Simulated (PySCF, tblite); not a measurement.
# C₆H₁₃BrSi: geometry, infrared bands and NMR shifts

What infrared bands and NMR shifts should C₆H₁₃BrSi (`C[SiH2]/C(C)=C(\C)CBr`) show?

Computed with tblite 0.8.0 and PySCF 2.14.0, with density-fitted response routines of our own, on a single molecule in the gas phase. Atoms are numbered from 0 throughout.

## (1) The starting structure

21 atoms, charge 0, multiplicity 1; geometry from: force field or distance geometry start.

Bonds of the start (Å): C0–Si1 1.87, Si1–C2 1.89, C2–C3 1.52, C2–C4 1.37, C4–C5 1.52, C4–C6 1.51, C6–Br7 1.95, C0–H8 1.10, C0–H9 1.10, C0–H10 1.08, Si1–H11 1.48, Si1–H12 1.47, C3–H13 1.09, C3–H14 1.09, C3–H15 1.11, C5–H16 1.09, C5–H17 1.10, C5–H18 1.09, C6–H19 1.09, C6–H20 1.10.

## (2) Relaxing the molecule with GFN2-xTB

Job settings and geometry (Å):

```
{"job": {"kind": "relax", "xc": "GFN2-xTB", "basis": "xTB"}, "charge": 0, "multiplicity": 1}
C      2.669500    -0.456300     0.687900
Si     1.717600     0.530900    -0.580000
C     -0.109800     0.625600    -0.099100
C     -0.440300     1.979600     0.517700
C     -1.026000    -0.371800    -0.276100
C     -0.724700    -1.728200    -0.889600
C     -2.491500    -0.223200     0.052900
Br    -2.782500    -0.868600     1.872400
H      2.588000    -0.001900     1.682300
H      2.277100    -1.478500     0.763600
H      3.719600    -0.510600     0.428000
H      2.261700     1.902600    -0.649700
H      1.839100    -0.093700    -1.903300
H     -1.424900     2.009100     0.984800
H     -0.401900     2.776200    -0.224400
H      0.266100     2.214100     1.340300
H     -1.270000    -1.846800    -1.822300
H     -1.028200    -2.530900    -0.202500
H      0.334700    -1.893300    -1.102000
H     -3.120300    -0.825100    -0.597600
H     -2.862200     0.807700     0.016400
```

Command:

```sh
OMP_NUM_THREADS=1 python probes_run.py task.json out
```

The driver reads the jobs from task.json and runs them one after another.

Output:

```text
step      E/eV     max force
  0    -687.27641    1.280
  1    -687.32494    0.678
  2    -687.34657    0.351
  3    -687.36822    0.267
  4    -687.37850    0.221
  5    -687.38432    0.185
  6    -687.38942    0.168
  7    -687.39291    0.158
  8    -687.39511    0.141
  9    -687.39661    0.081
 10    -687.39771    0.076
 11    -687.39846    0.062
 12    -687.39905    0.065
 13    -687.39963    0.051
 14    -687.40020    0.050
 15    -687.40070    0.056
 16    -687.40109    0.042
 17    -687.40135    0.039
 18    -687.40151    0.033
 19    -687.40162    0.033
 20    -687.40173    0.029
 21    -687.40190    0.037
 22    -687.40212    0.043
 23    -687.40234    0.032
 24    -687.40251    0.024
 25    -687.40263    0.024
 26    -687.40275    0.027
 27    -687.40291    0.029
 28    -687.40309    0.035
 29    -687.40330    0.033
 30    -687.40351    0.036
 31    -687.40375    0.042
 32    -687.40397    0.042
 33    -687.40415    0.032
 34    -687.40433    0.037
 35    -687.40453    0.039
 36    -687.40477    0.038
 37    -687.40503    0.044
 38    -687.40528    0.033
 39    -687.40553    0.042
 40    -687.40581    0.043
 41    -687.40609    0.048
 42    -687.40632    0.037
 43    -687.40650    0.025
 44    -687.40667    0.028
 45    -687.40688    0.041
 46    -687.40713    0.054
 47    -687.40744    0.057
 48    -687.40780    0.053
 49    -687.40819    0.050
 50    -687.40849    0.052
 51    -687.40890    0.066
 52    -687.40930    0.064
 53    -687.40998    0.050
 54    -687.41056    0.058
 55    -687.41140    0.065
 56    -687.41183    0.084
 57    -687.41225    0.104
 58    -687.41286    0.060
 59    -687.41359    0.048
 60    -687.41418    0.063
 61    -687.41469    0.071
 62    -687.41521    0.097
 63    -687.41589    0.065
 64    -687.41650    0.055
 65    -687.41717    0.072
 66    -687.41776    0.078
 67    -687.41841    0.079
 68    -687.41911    0.060
 69    -687.41972    0.056
 70    -687.42026    0.046
 71    -687.42072    0.063
 72    -687.42123    0.044
 73    -687.42168    0.040
 74    -687.42206    0.033
 75    -687.42234    0.033
 76    -687.42262    0.033
 77    -687.42289    0.031
 78    -687.42307    0.030
 79    -687.42325    0.031
 80    -687.42344    0.034
 81    -687.42363    0.035
 82    -687.42379    0.028
 83    -687.42394    0.030
 84    -687.42409    0.027
 85    -687.42421    0.023
 86    -687.42430    0.024
 87    -687.42439    0.024
 88    -687.42447    0.025
 89    -687.42457    0.021
 90    -687.42468    0.022
 91    -687.42479    0.029
 92    -687.42490    0.026
 93    -687.42500    0.020
 94    -687.42511    0.020
 95    -687.42520    0.022
 96    -687.42530    0.024
 97    -687.42539    0.023
 98    -687.42549    0.022
 99    -687.42561    0.020
100    -687.42571    0.018
101    -687.42579    0.014
102    -687.42585    0.017
103    -687.42589    0.017
104    -687.42592    0.016
105    -687.42595    0.016
106    -687.42599    0.014
107    -687.42603    0.017
108    -687.42608    0.016
109    -687.42613    0.013
110    -687.42616    0.011
111    -687.42618    0.013
112    -687.42620    0.013
113    -687.42622    0.011
114    -687.42625    0.011
115    -687.42627    0.010
116    -687.42628    0.010
117    -687.42629    0.009
```

Hardware: 1 thread of Arm Neoverse V2, shared host.

Relaxation path: (not every step is listed)

```csv
step,energy from step 0 (eV),largest force (eV/Å)
0,0.0000,1.2804
1,-0.0485,0.6783
2,-0.0702,0.3515
3,-0.0918,0.2671
4,-0.1021,0.2209
5,-0.1079,0.1849
6,-0.1130,0.1676
7,-0.1165,0.1580
8,-0.1187,0.1414
18,-0.1251,0.0332
28,-0.1267,0.0349
38,-0.1289,0.0334
48,-0.1314,0.0525
58,-0.1364,0.0604
68,-0.1427,0.0602
78,-0.1467,0.0297
88,-0.1481,0.0246
98,-0.1491,0.0217
108,-0.1497,0.0164
112,-0.1498,0.0128
113,-0.1498,0.0112
114,-0.1498,0.0107
115,-0.1499,0.0098
116,-0.1499,0.0105
117,-0.1499,0.0086
```

Close pairs (by a distance rule), those that changed most:

```csv
bond,before (Å),after (Å),change (Å)
C6–Br7,1.952,1.984,+0.032
C0–Si1,1.868,1.899,+0.032
C2–C4,1.366,1.339,-0.027
C3–H15,1.109,1.086,-0.023
C4–C5,1.519,1.499,-0.020
C2–C3,1.524,1.506,-0.018
C4–C6,1.509,1.493,-0.016
C0–H9,1.098,1.086,-0.011
```

The next job starts from the end point, and lists it.

## (3) Harmonic vibrations with GFN2-xTB

Job settings and geometry (Å):

```
{"job": {"kind": "ir", "xc": "GFN2-xTB", "basis": "xTB"}, "charge": 0, "multiplicity": 1}
C      2.646203    -0.555710     0.716476
Si     1.737455     0.506448    -0.569593
C     -0.099160     0.647548    -0.115796
C     -0.524183     1.936880     0.535622
C     -0.996444    -0.319424    -0.342739
C     -0.672141    -1.672657    -0.898976
C     -2.441465    -0.157184    -0.002918
Br    -2.784729    -0.641120     1.890811
H      2.555374    -0.129313     1.711548
H      2.252646    -1.567145     0.759791
H      3.704317    -0.622947     0.482081
H      2.290329     1.867756    -0.566728
H      1.905807    -0.055291    -1.917733
H     -1.071097     1.747732     1.459406
H     -1.170296     2.514412    -0.127728
H      0.337181     2.553081     0.777270
H     -1.191926    -1.829835    -1.845214
H     -1.009500    -2.442367    -0.202859
H      0.392384    -1.798518    -1.062466
H     -3.072850    -0.831434    -0.579092
H     -2.796825     0.866029    -0.101635
```

Output:

```text
mode    cm-1     km/mol
  1      41.4      2.35
  2      49.3      1.57
  3      57.5      0.54
  4     105.4      0.01
  5     136.7      1.38
  6     137.8      1.90
  7     142.7      0.13
  8     165.5      1.35
  9     235.6      4.59
 10     318.5      8.66
 11     341.0      1.67
 12     380.4      2.14
 13     435.8      8.38
 14     457.9     34.86
 15     490.7     29.24
 16     581.7     18.45
 17     611.6      3.85
 18     620.6     11.58
 19     686.5    140.84
 20     756.3    108.04
 21     807.9    124.38
 22     828.0     74.00
 23     843.4    291.41
 24     864.4     33.56
 25     911.6     60.00
 26     998.2      1.68
 27     999.8      1.50
 28    1038.7     11.59
 29    1084.3      6.91
 30    1131.4     14.25
 31    1157.7     12.17
 32    1213.5     46.27
 33    1240.6      3.78
 34    1371.7      9.54
 35    1403.2      1.80
 36    1404.6     18.09
 37    1434.1      2.74
 38    1478.8      3.77
 39    1480.1      2.29
 40    1484.0      0.22
 41    1487.3      0.82
 42    1494.8      2.65
 43    1503.5      4.24
 44    1667.1     18.99
 45    2194.0    408.50
 46    2211.9    246.02
 47    2978.3     22.42
 48    2983.8     26.48
 49    2996.9     10.51
 50    3000.0     29.03
 51    3002.3     17.88
 52    3011.2      7.91
 53    3036.9     25.34
 54    3039.9     28.49
 55    3043.4     26.39
 56    3047.0     20.29
 57    3074.6     20.46
```

Hardware: 1 thread of Arm Neoverse V2, shared host.

The strongest bands and the atoms that carry them (share of the mass-weighted mode):

```csv
cm⁻¹,km/mol,atoms
686,140.8,"H11 47 %, H12 28 %, C0 11 %, H10 10 %"
756,108.0,"C0 40 %, Si1 36 %"
808,124.4,"H12 39 %, H11 36 %, H10 12 %"
828,74.0,"H8 37 %, H9 31 %, C0 17 %"
843,291.4,"H10 28 %, H11 16 %, H12 14 %, H9 12 %"
912,60.0,"C6 27 %, H19 16 %, C2 12 %"
2194,408.5,"H12 77 %, H11 19 %"
2212,246.0,"H11 78 %, H12 20 %"
```

## (4) Nuclear shieldings: PBE0/pcSseg-1

Same as in step 3 but for these lines:

```diff
@@ -1,2 +1,2 @@
-{"job": {"kind": "ir", "xc": "GFN2-xTB", "basis": "xTB"}, "charge": 0, "multiplicity": 1}
+{"job": {"kind": "nmr", "xc": "PBE0", "basis": "pcSseg-1"}, "charge": 0, "multiplicity": 1}
 C      2.646203    -0.555710     0.716476
```

With the program's defaults for keys left out, this is: GIAO PBE0/pcSseg-1 NMR shielding, non-relativistic, gas phase.

Output:

```text
coarse grid: 76960 points
cycle   1  E = -3099.0131230776  dE = -6.309e-01  |g| = 8.074e-01  |ddm| = 4.138e+00
cycle   2  E = -3099.0023197985  dE =  1.080e-02  |g| = 6.004e-01  |ddm| = 9.367e-01
cycle   3  E = -3099.0664004325  dE = -6.408e-02  |g| = 1.964e-01  |ddm| = 7.076e-01
cycle   4  E = -3099.0752017658  dE = -8.801e-03  |g| = 7.658e-02  |ddm| = 2.521e-01
cycle   5  E = -3099.0766050649  dE = -1.403e-03  |g| = 1.467e-02  |ddm| = 7.762e-02
cycle   6  E = -3099.0766565410  dE = -5.148e-05  |g| = 3.376e-03  |ddm| = 1.786e-02
cycle   7  E = -3099.0766593493  dE = -2.808e-06  |g| = 1.138e-03  |ddm| = 4.936e-03
final grid: 162088 points
cycle   8  E = -3099.0766459636  dE =  2.225e-07  |g| = 1.544e-03  |ddm| = 3.813e-03
cycle   9  E = -3099.0766452237  dE =  7.399e-07  |g| = 2.279e-03  |ddm| = 3.818e-03
cycle  10  E = -3099.0766465460  dE = -1.322e-06  |g| = 1.846e-04  |ddm| = 2.406e-03
cycle  11  E = -3099.0766465546  dE = -8.548e-09  |g| = 3.064e-05  |ddm| = 1.735e-04
cycle  12  E = -3099.0766465548  dE = -2.469e-10  |g| = 8.199e-06  |ddm| = 4.164e-05
converged SCF energy = -3099.0766465548

GIAO shielding tensors (ppm)
atom      isotropic    diamagn.    paramagn.     s11        s22        s33       span
  0 C      193.467     253.226     -59.759    187.730    190.652    202.018     14.287
  1 Si     390.543     882.757    -492.214    353.978    395.521    422.129     68.151
  2 C       43.199     261.191    -217.992    -56.576     23.210    162.964    219.541
  3 C      165.256     248.082     -82.827    155.490    157.667    182.610     27.120
  4 C       32.419     260.347    -227.927    -88.164     34.627    150.795    238.960
  5 C      161.202     249.856     -88.655    142.630    157.567    183.408     40.777
  6 C      142.202     246.490    -104.289    118.230    146.768    161.607     43.377
  7 Br    2245.861    3123.779    -877.919   1481.657   2182.559   3073.366   1591.710
  8 H       31.405      31.376       0.029     27.021     29.524     37.669     10.648
  9 H       31.392      32.388      -0.996     26.298     30.471     37.408     11.110
 10 H       31.662      28.209       3.453     26.926     27.690     40.370     13.444
 11 H       27.452      30.474      -3.021     23.804     26.364     32.189      8.385
 12 H       26.979      30.719      -3.740     23.571     25.898     31.467      7.897
 13 H       29.277      30.802      -1.525     23.616     30.364     33.851     10.235
 14 H       29.613      30.170      -0.557     25.570     27.589     35.680     10.110
 15 H       29.774      30.907      -1.132     24.628     29.854     34.840     10.212
 16 H       29.853      30.246      -0.392     25.877     27.647     36.037     10.160
 17 H       29.324      30.807      -1.482     25.011     29.881     33.081      8.070
 18 H       29.835      33.563      -3.728     24.538     30.257     34.711     10.173
 19 H       28.114      29.666      -1.552     22.543     26.748     35.052     12.509
 20 H       27.504      30.588      -3.084     23.137     25.871     33.503     10.366
```

It took 63 s on 1 thread of Arm Neoverse V2, shared host; peak memory 1 GiB.

The references, computed at this level on geometries of the same kind, shield at (ppm): 1H TMS 31.72, 13C TMS 186.9, 29Si TMS 349.2, 79Br HBr 2622. Their shielding less the atom's gives the shift. The references are single molecules in the gas phase. Atoms listed in one row are averaged.

```csv
atoms,environment,σ (ppm),δ (ppm),δ scaled to CDCl3
C4,fully substituted alkene carbon,32.4,154.5,148.9
C2,fully substituted alkene carbon,43.2,143.7,138.4
C6,allylic sp3 CH2 bonded to Br,142.2,44.7,26.9
C5,allylic methyl carbon,161.2,25.7,23.2
C3,allylic methyl carbon,165.3,21.7,19.2
C0,methyl carbon bonded to Si,193.5,-6.5,-8.3
"H11, H12",hydrogen on a silicon bonded to 2 C,27.22,4.50,–
"H19, H20",hydrogen on an allylic sp3 CH2 bonded to Br,27.81,3.91,3.79
"H13, H14, H15",hydrogen on an allylic methyl carbon,29.55,2.16,2.14
"H16, H17, H18",hydrogen on an allylic methyl carbon,29.67,2.05,2.03
"H8, H9, H10",hydrogen on a methyl carbon bonded to Si,31.49,0.23,0.32
Si1,"silicon bonded to 2 C, 2 H",390.5,-41.4,–
Br7,bromine bonded to C,2246,376,–
```

The scaled column applies a straight-line fit of computed shieldings to shifts measured in CDCl3, with any fitted terms for Cl, Br or S neighbours (root-mean-square error 0.16 ppm for H, 1.9 ppm for C).

The run also stored atomic charges by several schemes (e):

```csv
atoms,Mulliken,IAO,Hirshfeld,ESP fit
C0,-0.62,-0.71,-0.21,-0.55
Si1,0.67,0.75,0.34,0.63
C2,-0.46,-0.26,-0.09,-0.25
C3,-0.20,-0.43,-0.12,-0.33
C4,-0.27,0.02,0.00,0.48
C5,-0.16,-0.42,-0.12,-0.72
C6,-0.15,-0.29,-0.04,-0.90
Br7,-0.18,-0.09,-0.06,-0.06
```

Mayer bond orders: C0–Si1 0.96, Si1–C2 0.85, C2–C3 1.09, C2–C4 1.81, C4–C5 1.10, C4–C6 1.06, C6–Br7 0.99.

Orbitals, density, ELF and potential are computed afterwards from the orbital file.

Frontier orbitals at PBE0/pcSseg-1, with the share of their density that lies nearest to each atom:

```csv
orbital,energy (eV),lies on
HOMO,-7.01,"C2, C4 about 31 % each; Br7 13 %"
LUMO,-1.07,"Br7 25 %; C2 21 %; C4, C6 about 15 % each"
```

ELF in a plane through or near 8 of the atoms.

Values, 10 rows by 14 columns:
```
0.00 0.00 0.00 0.00 0.00 0.00 0.00 0.00 0.00 0.00 0.00 0.00 0.00 0.00
0.00 0.00 0.00 0.00 0.00 0.00 0.00 0.00 0.01 0.00 0.00 0.00 0.00 0.00
0.00 0.00 0.00 0.00 0.00 0.00 0.70 0.20 0.24 0.06 0.00 0.00 0.00 0.00
0.00 0.00 0.01 0.02 0.02 0.01 0.99 0.67 0.40 0.06 0.45 0.28 0.00 0.00
0.00 0.00 0.69 0.59 0.45 0.32 0.04 0.45 0.63 0.41 1.00 0.92 0.00 0.00
0.00 0.00 0.13 0.13 0.62 0.39 0.94 0.19 0.53 0.65 0.89 0.07 0.00 0.00
0.00 0.00 0.00 0.03 0.74 0.48 0.35 0.93 0.24 0.32 0.99 0.26 0.00 0.00
0.00 0.00 0.00 0.06 0.67 0.02 0.99 0.72 0.89 0.30 0.00 0.00 0.00 0.00
0.00 0.00 0.00 0.00 0.00 0.01 0.89 0.22 0.09 0.02 0.00 0.00 0.00 0.00
0.00 0.00 0.00 0.00 0.00 0.00 0.00 0.00 0.00 0.00 0.00 0.00 0.00 0.00
```
The map spans 12.6 Å across and 10.5 Å up, centred on the molecule. Atoms in the plane (x, y in Å): C2 (0.1, -0.6), C3 (0.5, -2.0), C4 (1.0, 0.4), C5 (0.7, 1.9), H15 (-0.4, -2.7), H18 (-0.3, 2.0), H19 (3.1, 0.9), H20 (2.8, -0.8).

log10 of the density (e/Å³) in the same plane.

Ten even steps from '0' (-4.0) to '9' (2.2):
```
0000000000000000000000000000
0000000000000000000000000000
0000000000001122211000000000
0000000000012233322100000000
0000000001134444443210000000
0000011222245666654322100000
0001122333346669654443210000
0002334444445566655555421000
0012344555544566665665431000
0012345566655567866665431000
0002334556766676666665321000
0001223455556676555665321000
0000123455555666544554320000
0000122444445667654433210000
0000012333346666654321000000
0000001222345555543210000000
0000000011234443332100000000
0000000000112222211000000000
0000000000000111000000000000
0000000000000000000000000000
```
The map spans 12.6 Å across and 10.5 Å up, centred on the molecule. Atoms in the plane (x, y in Å): C2 (0.1, -0.6), C3 (0.5, -2.0), C4 (1.0, 0.4), C5 (0.7, 1.9), H15 (-0.4, -2.7), H18 (-0.3, 2.0), H19 (3.1, 0.9), H20 (2.8, -0.8).

On the surface of density 0.002 e/bohr³ the electrostatic potential runs from -0.73 V near Br7 to 1.02 V near H19.

## (5) Summary of results

| quantity | value |
| --- | --- |
| strongest single infrared mode (GFN2-xTB) | 2194 cm⁻¹, 408 km/mol |
| zero-point energy (GFN2-xTB) | 105.4 kcal/mol |
| 13C shifts against TMS (PBE0/pcSseg-1) | 154.5, 143.7, 44.7, 25.7, 21.7, -6.5 ppm |
| 1H shifts against TMS (PBE0/pcSseg-1, means over atoms taken as alike) | 4.50, 3.91, 2.16, 2.05, 0.23 ppm |
| 29Si shifts against TMS (PBE0/pcSseg-1) | -41.4 ppm |
| 79Br shifts against HBr (PBE0/pcSseg-1) | 376 ppm |
| surface potential, least and greatest | -0.73 V and 1.02 V |

**Reading.** The optimisation took 117 steps and gained 0.150 eV; among the close pairs (by a distance rule), C6–Br7 changed most, from 1.952 to 1.984 Å. All 57 modes are real, so the xTB geometry is a minimum. The strongest single mode, at 2194 cm⁻¹, moves mainly H12. GFN2-xTB is a fitted tight-binding method: band positions and strengths are rough. Its intensities can rank the bands wrongly. C6 stands next to heavy halogen, whose spin-orbit shielding this run leaves out, so the computed shift lies too far downfield, most of all for carbon beside Br or I. At PBE0/pcSseg-1: Shielding is most anisotropic at Br7 (span 1592 ppm, paramagnetic term -878 ppm). By nearest atom (PBE0/pcSseg-1), the HOMO sits on C2, C4 about 31 % each; Br7 13 % and the LUMO on Br7 25 %; C2 21 %. Spin-orbit coupling is left out, which matters for shieldings and couplings at and beside the heavy atoms.
